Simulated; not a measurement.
# La2S3: one candidate of a structure search

Where does this trial cell of La2S3 go when cell and atoms are let free?

Program: an electronic-structure code. Level of theory: DFT PBE, scalar-relativistic, plane waves, PAW. These are calculated values, not measurements.

## (1) The starting structure

The structure is hexagonal, space group P6mm (No. 183). The conventional cell has a = 6.246 Å, b = 6.246 Å, c = 4.399 Å, α = 90.00°, β = 90.00°, γ = 120.00°. Around La (site symmetry 3m) lie 3 S at 2.20 Å. S (site symmetry 2mm) has 2 La at 2.20 Å as nearest neighbours.

As a file:

```
CELL_PARAMETERS angstrom
6.24582 0.00000 0.00000
-3.12291 5.40904 0.00000
0.00000 0.00000 4.39922
ATOMIC_POSITIONS crystal
La 0.33333 0.66667 0.77989
La 0.66667 0.33333 0.77989
S 0.50000 0.00000 0.06483
S 0.00000 0.50000 0.06483
S 0.50000 0.50000 0.06483
```

The cell is invented: random cell by space group and Wyckoff sites (P6mm, No. 183). Its size is a rough estimate.

## (2) A first look at the guess

The input, input.yaml:

```yaml
crystal:
  lattice:
    - [6.2458197, 0.0, 0.0]
    - [-3.12290985, 5.40903852, 0.0]
    - [0.0, 0.0, 4.39922155]
  atoms:
    - { symbol: La, position: [0.33333333, 0.66666667, 0.77988719] }
    - { symbol: La, position: [0.66666667, 0.33333333, 0.77988719] }
    - { symbol: S, position: [0.5, 0.0, 0.06483035] }
    - { symbol: S, position: [0.0, 0.5, 0.06483035] }
    - { symbol: S, position: [0.5, 0.5, 0.06483035] }
basis:
  ecutwfc: 420
kpoints:
  mp_grid: { grid: [3, 3, 4] }
hamiltonian:
  xc: pbe
scf:
  occupations: { method: gaussian, width: 0.1 }
  lower_state_search: "off"
output:
  forces: true
  stress: true
  eigenvalues: true
```

Run with:

```sh
> dft run input.yaml --threads 1 --pin off --max-ram 2560MiB --backend cpu --events-out ev --progress --plain --runs-dir out
```

What it wrote, shortened:

```text
Warning: RAYON_NUM_THREADS=1 ignored (pool sized by the plan → 1); use --threads N
[...]
Pseudopotentials: kind: paw
Pseudopotential: La, paw, valence charge 11, recommended cutoff 420 eV (normal), La.paw
Pseudopotential: S, paw, valence charge 6, recommended cutoff 420 eV (normal), S.paw
Functional definition: PBE
[...]
Crystal: 5 atoms, lattice volume = 148.623 Å³
Basis set: ecut = 420 eV, 2943 PW (Γ), exchange–correlation on 90×90×60 points (8 copies of the dense FFT grid, shifted against one another)
Bands: 25, of which v1, the nominal top of the filled ones, is band 20 counted from 1 (19 counted from 0)
Symmetry: 12 space group operations
Space group: P6mm (ITA 183), of the structure as read, at distance tolerance 5.3e-5 Å
k-points: 9 of 36 (time reversal used)
[...]
SCF iter   1: F=—  HF=-15203.712855 eV  |F-HF|=—  |Δ(HF+E_count)|=         —  Δρ=6.62e-3  dr2=8.78e-2  ethr=1.77e-3  ⟨swp⟩=8.1  Hψ=1306  notcnv=0
[...]
SCF iter   7: F=-15203.733634 eV  HF=-15203.733634 eV  |F-HF|=1.75e-8  |Δ(HF+E_count)|=   9.14e-7  Δρ=4.60e-6  dr2=5.53e-8  ethr=2.50e-10  ⟨swp⟩=13.6  Hψ=1387  notcnv=0
[...]
SCF converged after 7 iterations
Free energy (F): -15203.733634 eV
[...]
E sigma→0 (E₀):  -15203.733634 eV
Fermi energy:    7.073386 eV
[...]
--- Forces (eV/Å), atoms counted from 1 ---
  atom   1  La     0.00000000    -0.00000000   -14.23945196
  atom   2  La     0.00000000     0.00000000   -14.23945196
  atom   3  S     -0.00000000     0.00000000     9.49302613
  atom   4  S      0.00000000    -0.00000000     9.49302613
  atom   5  S      0.00000000     0.00000000     9.49302613
[...]
--- Stress (GPa, compression-positive) ---
       47.027129       0.000000       0.000000
        0.000000      47.027129       0.000000
        0.000000       0.000000      34.045930
  P = ⅓ Tr σ = 42.7001 GPa (427.001 kbar)
--- Band table (eV; the first three rows and the last of 9) ---
  k-point 0: bands = ["-24.5124", "-24.1955", "-10.9045", "-10.9045", "-9.8929", "-8.8038", "-8.6865", "-8.6865", "-3.4945", "-2.7817", "-2.7817", "2.8122", "3.1512", "3.1512", "4.1038", "4.4527", "4.4527", "4.7002", "4.7002", "5.7993", "8.0985", "8.0985", "8.6690", "10.3460", "10.6583"]
[...]
```

It took 3.1 s on 1 thread of Arm Neoverse V2, shared host; peak memory 0.33 GiB.

The probe gives pressure 42.7 GPa, largest force 14.24 eV/Å, gap on this mesh 2.05 eV. A guess like this is first relaxed loosely on the coarse mesh.

## (3) Coarse relaxation

input.yaml: that of step 2 with these lines changed.

```diff
@@ -24 +24,6 @@
   eigenvalues: true
+relax:
+  adjacent_minimum: "off"
+  f_tol: 0.04
+  max_steps: 70
+  cell: { stress_tol: 0.4 }
```

Run with:

```sh
> dft run input.yaml --threads 1 --pin off --max-ram 2560MiB --backend cpu --events-out ev --progress --plain --runs-dir out
```

What it wrote:

```text
Warning: RAYON_NUM_THREADS=1 ignored (pool sized by the plan → 1); use --threads N
Engine: dft, aarch64-unknown-linux-gnu
Pseudopotentials: kind: paw
Pseudopotential: La, paw, valence charge 11, recommended cutoff 420 eV (normal), La.paw
Pseudopotential: S, paw, valence charge 6, recommended cutoff 420 eV (normal), S.paw
Functional definition: PBE
  parameter kappa = 0.804
  parameter beta = 0.06672455060314922
  exchange = pbe_x(kappa = kappa, mu = beta*pi^2/3)
  correlation = pbe_c(beta = beta)
Crystal: 5 atoms, lattice volume = 148.623 Å³
Basis set: ecut = 420 eV, 2943 PW (Γ), exchange–correlation on 90×90×60 points (8 copies of the dense FFT grid, shifted against one another)
Bands: 25, of which v1, the nominal top of the filled ones, is band 20 counted from 1 (19 counted from 0)
Symmetry: 12 space group operations
Space group: P6mm (ITA 183), of the structure as read, at distance tolerance 5.3e-5 Å
k-points: 9 of 36 (time reversal used)
Non-local potential: La, projectors of the file, l = 0: 3, l = 1: 2, l = 2: 2, l = 3: 3
Non-local potential: S, projectors of the file, l = 0: 2, l = 1: 2, l = 2: 2
PAW form: soft (Blöchl's): semilocal exchange-correlation on the pseudo side does not see the compensation charge
PAW one-centre angular grid: La, 590 points (default); XC on 64 Gauss nodes
PAW one-centre angular grid: S, 110 points (default); XC on 64 Gauss nodes
Initial density: superposition of atomic densities (neutral atoms: chi_scale 0, normalization atom), corrected by the library's trained network
Initial wavefunctions: pseudopotential atomic-orbital guess
Functional: x = pbe(κ = 0.804, μ = 0.2195149727645171), c = pbe(β = 0.06672455060314922)
SCF iter   1: F=—  HF=-15203.712855 eV  |F-HF|=—  |Δ(HF+E_count)|=         —  Δρ=6.62e-3  dr2=8.78e-2  ethr=1.77e-3  ⟨swp⟩=8.1  Hψ=1306  notcnv=0
preconditioner: auto → Resta (q_TF=auto, 2.192 Å⁻¹)  ε∞=3.6  [insulator: Δε(μ)=2.127 eV  Ē_g=11.247 eV  σ=0.100 eV  W_gap=1.00  n_scr=26 (ndim 8)  ℏωp=18.3 eV  f_vac=0.208  D(μ)=0.00/eV (n_scr^D=0)  ε∞_Penn≈3.6]
SCF iter   2: F=—  HF=-15203.712746 eV  |F-HF|=—  |Δ(HF+E_count)|=   1.09e-4  Δρ=3.14e-3  dr2=1.22e-2  ethr=2.20e-4  ⟨swp⟩=2.6  Hψ=426  notcnv=0  defer=9
SCF iter   3: F=—  HF=-15203.726763 eV  |F-HF|=—  |Δ(HF+E_count)|=   1.40e-2  Δρ=1.02e-3  dr2=1.91e-3  ethr=3.06e-5  ⟨swp⟩=2.0  Hψ=429  notcnv=0  defer=9
SCF iter   4: F=—  HF=-15203.732250 eV  |F-HF|=—  |Δ(HF+E_count)|=   5.49e-3  Δρ=2.95e-4  dr2=2.61e-4  ethr=4.78e-6  ⟨swp⟩=2.0  Hψ=333  notcnv=0  defer=9
SCF iter   5: F=—  HF=-15203.733475 eV  |F-HF|=—  |Δ(HF+E_count)|=   1.22e-3  Δρ=8.22e-5  dr2=2.48e-5  ethr=6.52e-7  ⟨swp⟩=2.1  Hψ=332  notcnv=0  defer=9
SCF iter   6: F=—  HF=-15203.733633 eV  |F-HF|=—  |Δ(HF+E_count)|=   1.59e-4  Δρ=1.71e-5  dr2=7.96e-7  ethr=6.21e-8  ⟨swp⟩=2.1  Hψ=324  notcnv=0  defer=7
SCF iter   7: F=-15203.733634 eV  HF=-15203.733634 eV  |F-HF|=1.75e-8  |Δ(HF+E_count)|=   9.14e-7  Δρ=4.60e-6  dr2=5.52e-8  ethr=2.50e-10  ⟨swp⟩=13.6  Hψ=1386  notcnv=0
SCF 1 converged in 7 iterations: F = -15203.733634 eV  dr2 = 5.52e-8
relax step   1: F+E_penalty+E_count = -15203.73363407 eV  Δ(F+E_penalty+E_count) = +0.000e0 eV  max|allowed force component| = 1.424e1 eV/Å  Δτ_max = 0.0000 Å  P = +42.700 GPa  Ω = 148.623 Å³  (7 SCF iters, dr2 threshold 1.00e-7 eV, accepted)
Crystal: 5 atoms, lattice volume = 158.995 Å³
Basis set: ecut = 420 eV, 3099 PW (Γ), exchange–correlation on 90×90×60 points (8 copies of the dense FFT grid, shifted against one another)
Initial density: handed on by an earlier stage of this run
Initial wavefunctions: those handed on with the density
SCF iter   1: F=—  HF=-15212.251968 eV  |F-HF|=—  |Δ(HF+E_count)|=         —  Δρ=2.15e-2  dr2=1.73e0  ethr=3.10e-3  ⟨swp⟩=11.3  Hψ=1447  notcnv=0
preconditioner: auto → Resta (q_TF=auto, 2.168 Å⁻¹)  ε∞=3.7  [insulator: Δε(μ)=1.301 eV  Ē_g=10.759 eV  σ=0.100 eV  W_gap=1.00  n_scr=26 (ndim 8)  ℏωp=17.7 eV  f_vac=0.207  D(μ)=0.00/eV (n_scr^D=0)  ε∞_Penn≈3.7  vacuum switching on, ρ_ref=8.4e-3 e/Å³]
SCF iter   2: F=—  HF=-15211.750769 eV  |F-HF|=—  |Δ(HF+E_count)|=   5.01e-1  Δρ=8.52e-3  dr2=1.95e-1  ethr=3.10e-3  ⟨swp⟩=3.9  Hψ=476  notcnv=0  defer=9
SCF iter   3: F=—  HF=-15211.699388 eV  |F-HF|=—  |Δ(HF+E_count)|=   5.14e-2  Δρ=2.81e-3  dr2=1.70e-2  ethr=4.86e-4  ⟨swp⟩=3.0  Hψ=369  notcnv=0  defer=9
SCF iter   4: F=—  HF=-15211.697240 eV  |F-HF|=—  |Δ(HF+E_count)|=   2.15e-3  Δρ=6.89e-4  dr2=1.77e-3  ethr=4.26e-5  ⟨swp⟩=2.2  Hψ=381  notcnv=0  defer=9
SCF iter   5: F=—  HF=-15211.697299 eV  |F-HF|=—  |Δ(HF+E_count)|=   5.91e-5  Δρ=2.22e-4  dr2=1.61e-4  ethr=4.41e-6  ⟨swp⟩=2.1  Hψ=335  notcnv=0  defer=9
SCF iter   6: F=—  HF=-15211.697438 eV  |F-HF|=—  |Δ(HF+E_count)|=   1.38e-4  Δρ=5.73e-5  dr2=1.05e-5  ethr=4.01e-7  ⟨swp⟩=2.8  Hψ=388  notcnv=0  defer=9
SCF iter   7: F=—  HF=-15211.697439 eV  |F-HF|=—  |Δ(HF+E_count)|=   1.69e-6  Δρ=1.63e-5  dr2=6.01e-7  ethr=2.62e-8  ⟨swp⟩=2.1  Hψ=367  notcnv=0  defer=9
SCF iter   8: F=-15211.697439 eV  HF=-15211.697439 eV  |F-HF|=1.97e-8  |Δ(HF+E_count)|=   1.89e-7  Δρ=3.27e-6  dr2=2.13e-8  ethr=1.25e-9  ⟨swp⟩=16.4  Hψ=1681  notcnv=0
SCF 2 converged in 8 iterations: F = -15211.697439 eV  dr2 = 2.13e-8
relax step   2: F+E_penalty+E_count = -15211.69743947 eV  Δ(F+E_penalty+E_count) = -7.964e0 eV  max|allowed force component| = 5.169e0 eV/Å  Δτ_max = 0.1915 Å  P = +16.068 GPa  Ω = 158.995 Å³  energy of the carried Pulay correction = -5.814e-4 eV  (8 SCF iters, dr2 threshold 5.00e-7 eV, accepted)
Crystal: 5 atoms, lattice volume = 167.496 Å³
Basis set: ecut = 420 eV, 3255 PW (Γ), exchange–correlation on 90×90×60 points (8 copies of the dense FFT grid, shifted against one another)
iter 1 solved again at ethr=1.42e-3 eV; its pass at ethr=3.10e-3 eV (dr2=5.70e-1 eV) is discarded
SCF iter   1: F=—  HF=-15214.420499 eV  |F-HF|=—  |Δ(HF+E_count)|=         —  Δρ=1.14e-2  dr2=5.69e-1  ethr=1.42e-3  ⟨swp⟩=1.0  Hψ=2059  notcnv=0
preconditioner: auto → Resta (q_TF=auto, 2.149 Å⁻¹)  ε∞=3.6  [insulator: Δε(μ)=1.288 eV  Ē_g=10.774 eV  σ=0.100 eV  W_gap=1.00  n_scr=26 (ndim 8)  ℏωp=17.2 eV  f_vac=0.213  D(μ)=0.00/eV (n_scr^D=0)  ε∞_Penn≈3.6  vacuum switching on, ρ_ref=8.4e-3 e/Å³]
SCF iter   2: F=—  HF=-15214.270691 eV  |F-HF|=—  |Δ(HF+E_count)|=   1.50e-1  Δρ=4.48e-3  dr2=6.48e-2  ethr=1.42e-3  ⟨swp⟩=5.1  Hψ=434  notcnv=0
SCF iter   3: F=—  HF=-15214.256076 eV  |F-HF|=—  |Δ(HF+E_count)|=   1.46e-2  Δρ=1.59e-3  dr2=7.37e-3  ethr=1.62e-4  ⟨swp⟩=2.6  Hψ=374  notcnv=0
SCF iter   4: F=—  HF=-15214.255158 eV  |F-HF|=—  |Δ(HF+E_count)|=   9.18e-4  Δρ=4.51e-4  dr2=7.76e-4  ethr=1.84e-5  ⟨swp⟩=2.4  Hψ=372  notcnv=0
SCF iter   5: F=—  HF=-15214.255283 eV  |F-HF|=—  |Δ(HF+E_count)|=   1.25e-4  Δρ=1.29e-4  dr2=5.33e-5  ethr=1.94e-6  ⟨swp⟩=2.2  Hψ=341  notcnv=0
SCF iter   6: F=—  HF=-15214.255262 eV  |F-HF|=—  |Δ(HF+E_count)|=   2.03e-5  Δρ=2.57e-5  dr2=1.78e-6  ethr=1.33e-7  ⟨swp⟩=2.7  Hψ=394  notcnv=0
SCF iter   7: F=-15214.255263 eV  HF=-15214.255263 eV  |F-HF|=4.61e-8  |Δ(HF+E_count)|=   7.43e-7  Δρ=5.49e-6  dr2=5.49e-8  ethr=1.25e-9  ⟨swp⟩=15.2  Hψ=1836  notcnv=0
SCF 3 converged in 7 iterations: F = -15214.255263 eV  dr2 = 5.49e-8
relax step   3: F+E_penalty+E_count = -15214.25526318 eV  Δ(F+E_penalty+E_count) = -2.558e0 eV  max|allowed force component| = 2.887e0 eV/Å  Δτ_max = 0.0910 Å  P = +7.948 GPa  Ω = 167.496 Å³  energy of the carried Pulay correction = -1.030e-3 eV  (7 SCF iters, dr2 threshold 5.00e-7 eV, accepted)
[... from here on, the SCF cycles and remarks between the steps are left out ...]
relax step   4: F+E_penalty+E_count = -15215.75391082 eV  Δ(F+E_penalty+E_count) = -1.499e0 eV  max|allowed force component| = 1.675e0 eV/Å  Δτ_max = 0.1098 Å  P = +4.684 GPa  Ω = 169.891 Å³  energy of the carried Pulay correction = -1.152e-3 eV  (7 SCF iters, dr2 threshold 5.00e-7 eV, accepted)
relax step   5: F+E_penalty+E_count = -15216.51263757 eV  Δ(F+E_penalty+E_count) = -7.587e-1 eV  max|allowed force component| = 5.789e-1 eV/Å  Δτ_max = 0.1131 Å  P = +3.863 GPa  Ω = 172.311 Å³  energy of the carried Pulay correction = -1.273e-3 eV  (7 SCF iters, dr2 threshold 5.00e-7 eV, accepted)
relax step   6: F+E_penalty+E_count = -15216.70282305 eV  Δ(F+E_penalty+E_count) = -1.902e-1 eV  max|allowed force component| = 1.556e-1 eV/Å  Δτ_max = 0.0351 Å  P = -0.756 GPa  Ω = 188.167 Å³  energy of the carried Pulay correction = -2.026e-3 eV  (6 SCF iters, dr2 threshold 5.00e-7 eV, accepted)
relax step   7: F+E_penalty+E_count = -15216.71613050 eV  Δ(F+E_penalty+E_count) = -1.331e-2 eV  max|allowed force component| = 6.382e-2 eV/Å  Δτ_max = 0.0169 Å  P = -0.061 GPa  Ω = 185.286 Å³  energy of the carried Pulay correction = -1.894e-3 eV  (7 SCF iters, dr2 threshold 5.00e-7 eV, accepted)
relax step   8: F+E_penalty+E_count = -15216.71714539 eV  Δ(F+E_penalty+E_count) = -1.015e-3 eV  max|allowed force component| = 1.248e-3 eV/Å  Δτ_max = 0.0101 Å  P = -0.002 GPa  Ω = 185.045 Å³  energy of the carried Pulay correction = -1.883e-3 eV  (5 SCF iters, dr2 threshold 2.55e-7 eV, accepted)
relax step   9: F+E_penalty+E_count = -15216.76377197 eV  Δ(F+E_penalty+E_count) = -4.663e-2 eV  max|allowed force component| = 1.156e-3 eV/Å  Δτ_max = 0.0000 Å  P = +0.351 GPa  Ω = 185.045 Å³  stress off target by 5.07e-1 GPa  SCF on the basis re-selected at this cell (its energy is not comparable with the rows above)  (5 SCF iters)
relax step  10: F+E_penalty+E_count = -15216.76718771 eV  Δ(F+E_penalty+E_count) = -3.416e-3 eV  max|allowed force component| = 1.157e-6 eV/Å  Δτ_max = 0.0002 Å  P = +0.047 GPa  Ω = 186.626 Å³  energy of the carried Pulay correction = -2.424e-5 eV  (5 SCF iters, dr2 threshold 5.00e-7 eV, accepted)
Basis set: ecut = 420 eV, 3649 PW (Γ), exchange–correlation on 108×108×54 points (8 copies of the dense FFT grid, shifted against one another)
iter 1 solved again at ethr=3.40e-7 eV; its pass at ethr=3.10e-3 eV (dr2=1.36e-4 eV) is discarded
SCF iter   1: F=—  HF=-15216.767154 eV  |F-HF|=—  |Δ(HF+E_count)|=         —  Δρ=8.91e-6  dr2=3.04e-7  ethr=3.40e-7  ⟨swp⟩=6.1  Hψ=1853  notcnv=0
preconditioner: auto → Resta (q_TF=auto, 2.111 Å⁻¹)  ε∞=3.4  [insulator: Δε(μ)=0.539 eV  Ē_g=10.527 eV  σ=0.100 eV  W_gap=1.00  n_scr=32 (ndim 8)  ℏωp=16.3 eV  f_vac=0.238  D(μ)=0.00/eV (n_scr^D=0)  ε∞_Penn≈3.4]
SCF iter   2: F=—  HF=-15216.767210 eV  |F-HF|=—  |Δ(HF+E_count)|=   5.54e-5  Δρ=5.09e-6  dr2=1.23e-7  ethr=7.61e-10  ⟨swp⟩=3.0  Hψ=497  notcnv=0
SCF iter   3: F=—  HF=-15216.767209 eV  |F-HF|=—  |Δ(HF+E_count)|=   2.98e-7  Δρ=2.80e-6  dr2=3.38e-8  ethr=3.07e-10  ⟨swp⟩=2.2  Hψ=316  notcnv=0
SCF iter   4: F=-15216.767209 eV  HF=-15216.767209 eV  |F-HF|=1.28e-9  |Δ(HF+E_count)|=   7.97e-8  Δρ=6.54e-7  dr2=1.11e-9  ethr=8.00e-12  ⟨swp⟩=6.3  Hψ=1124  notcnv=0
SCF 11 converged in 4 iterations: F = -15216.767209 eV  dr2 = 1.11e-9
relax step  11: F+E_penalty+E_count = -15216.76720925 eV  Δ(F+E_penalty+E_count) = -2.154e-5 eV  max|allowed force component| = 1.484e-5 eV/Å  Δτ_max = 0.0000 Å  P = +0.046 GPa  Ω = 186.626 Å³  stress off target by 6.95e-2 GPa  SCF on the basis re-selected at this cell (its energy is not comparable with the rows above)  (4 SCF iters)
basis re-selected at this cell: Δ(F+E_penalty+E_count) = -2.154e-5 eV, ΔP = -0.001 GPa vs the last step (what re-selecting the basis moved, of the pressure what is left beyond the Pulay correction that the steps carried, after the strain that the cell walked since its last selection, with what the two solves' SCF thresholds leave and, on support functions, any second-order correction that the steps lacked; it is no measure of the basis error at this ecutwfc). The dense FFT grid was sized anew with the basis: this SCF ran on 54×54×27 points, the steps before it on 50×50×27, so part of this shift can come from that change (see relax.cell in the input reference). This SCF's stress stands 6.95e-2 GPa from its target on what of the cell is left free (relax.cell.stress_tol is 4.00e-1 GPa) and its largest allowed force component is 1.48e-5 eV/Å (relax.f_tol is 4.00e-2 eV/Å): within both
SCF converged after 4 iterations
Free energy (F): -15216.767209 eV
Harris-Foulkes:  -15216.767209 eV  (|F-HF|=1.28e-9)
Internal energy: -15216.767207 eV  (E = F + TS)
E sigma→0 (E₀):  -15216.767208 eV
Entropy (-TS):   -0.000002 eV (-0.000 meV/atom)
Fermi energy:    4.372886 eV
--- Per-component energies (eV) ---
  E_band       = -249.507270
  E_kinetic    = 703.969758
  E_local      = -2167.561633  (includes V_loc(G=0)·N_el)
  E_nonlocal   = 277.847917
  E_hartree    = 819.393825
  E_xc         = -571.011827
  E_vxc        = -558.469375  (∫ρ·V_xc dr)
  E_paw        = -12635.405711  (= ΣΔE_a)
  E_vpaw       = -144.082879  (= ΣTr[D̂ρ^β])
  E_aug_tail   = 0.000005  (compensation charges beyond the density's cutoff)
  E_ewald      = -1643.999541
  E_smearing   = -0.000002  (= −TS)
  E_closure    = 0.000000  (closes the sum)
  Σ components = -15216.767209   (vs F -15216.767209, Δ=0.00e0)
--- Forces (eV/Å), atoms counted from 1 ---
  atom   1  La    -0.00000000    -0.00000000    -0.00001461
  atom   2  La    -0.00000000     0.00000000    -0.00001461
  atom   3  S      0.00000000    -0.00000000     0.00001011
  atom   4  S      0.00000000    -0.00000000     0.00001011
  atom   5  S      0.00000000    -0.00000000     0.00001011
  max |Σ_I F_I| component: 1.11e-6 eV/Å
--- Stress (GPa, compression-positive) ---
        0.069533       0.000000       0.000000
        0.000000       0.069533      -0.000000
        0.000000      -0.000000      -0.001118
  P = ⅓ Tr σ = 0.0460 GPa (0.460 kbar)
--- Band table (eV; the first three rows and the last of 9) ---
  k-point 0: bands = ["-27.7590", "-27.7343", "-11.9114", "-11.9114", "-11.4758", "-11.4758", "-11.2323", "-11.1615", "-7.4558", "-6.3794", "-6.3794", "0.3089", "2.1503", "2.1503", "2.2562", "2.2562", "3.0492", "3.0492", "3.4909", "3.6447", "4.6426", "6.4215", "6.4215", "6.7346", "6.9815"]
  k-point 1: bands = ["-27.7297", "-27.7072", "-11.8206", "-11.7479", "-11.7479", "-11.5548", "-11.4161", "-11.4161", "-6.7571", "-6.7098", "-6.7098", "1.4427", "1.7603", "1.7603", "2.0091", "2.0091", "2.0361", "2.8542", "2.8542", "3.8544", "5.9518", "6.7569", "6.7569", "6.8669", "6.9298"]
  k-point 2: bands = ["-27.7001", "-27.6798", "-12.2877", "-11.9100", "-11.5639", "-11.5639", "-11.3547", "-11.3547", "-7.0603", "-7.0603", "-6.1306", "0.9671", "1.1623", "1.1623", "1.9034", "1.9034", "2.7045", "3.2090", "3.2090", "4.1032", "6.7320", "6.7320", "6.7622", "6.7944", "6.7944"]
  k-point 8: bands = ["-27.6899", "-27.6899", "-12.1103", "-12.1103", "-11.5779", "-11.4608", "-11.4608", "-11.3397", "-7.0643", "-6.5994", "-6.5994", "1.4205", "1.4205", "1.5421", "1.8639", "1.9462", "1.9462", "2.5250", "3.4453", "3.4453", "6.8293", "6.8293", "6.8611", "6.8611", "6.8738"]
--- Relaxed structure (9 steps of the walk, 9 accepted, 2 SCFs on fresh bases) ---
  F+E_penalty+E_count = -15216.76720925 eV   max|allowed force component| = 1.484e-5 eV/Å   (the final SCF, on the basis selected at the relaxed cell)
  cell:  # Å, volume = 186.6256 Å³
    - [7.48997375491275, 3.0278908431238347e-34, -1.4760967860228692e-33]
    - [-3.744986877456375, 6.486507545433161, 1.131382951516163e-33]
    - [-1.0396836776370488e-33, 3.1990267004216886e-34, 3.8413148827390304]
  atoms:
    - { symbol: La, position: [0.3333333333333333, 0.6666666666666666, 0.6508535999773317] }
    - { symbol: La, position: [0.6666666666666666, 0.3333333333333333, 0.6508535999773317] }
    - { symbol: S, position: [0.5, -4.272692684815302e-35, 0.15085274334844542] }
    - { symbol: S, position: [-2.7755575615628914e-17, 0.49999999999999994, 0.15085274334844542] }
    - { symbol: S, position: [0.5, 0.49999999999999994, 0.15085274334844542] }
```

Wall time 46 s (1 thread of Arm Neoverse V2, shared host); peak memory 0.38 GiB.

The steps of the relaxation:

| step | E - E(step 1) (eV/cell) | largest force component (eV/Å) | pressure (GPa) | volume (Å³) |
| --- | --- | --- | --- | --- |
| 1 | 0.0000 | 14.2395 | 42.70 | 148.62 |
| 2 | -7.9638 | 5.1691 | 16.07 | 158.99 |
| 3 | -10.5216 | 2.8874 | 7.95 | 167.50 |
| 4 | -12.0203 | 1.6752 | 4.68 | 169.89 |
| 5 | -12.7790 | 0.5789 | 3.86 | 172.31 |
| 6 | -12.9692 | 0.1556 | -0.76 | 188.17 |
| 7 | -12.9825 | 0.0638 | -0.06 | 185.29 |
| 8 | -12.9835 | 0.0012 | 0.00 | 185.05 |
| 9 | -13.0301 | 0.0012 | 0.35 | 185.05 |
| 10 | -13.0336 | 0.0000 | 0.05 | 186.63 |
| 11 | -13.0336 | 0.0000 | 0.05 | 186.63 |

Step 1 is the start. Steps 9, 11 each repeat the geometry before them on a plane-wave basis chosen anew, so the energy can jump there without any move.

|  | before | after | change |
| --- | --- | --- | --- |
| a (Å) | 6.246 | 7.490 | +19.9 % |
| b (Å) | 6.246 | 7.490 | +19.9 % |
| c (Å) | 4.399 | 3.841 | -12.7 % |
| volume (Å³/atom) | 29.72 | 37.33 | +25.6 % |
| shortest distance (Å) | 2.196 | 2.892 | +31.7 % |
| space group (0.01 Å) | P6mm | P6/mmm | changed |

(Continued in part 2 of 2.)
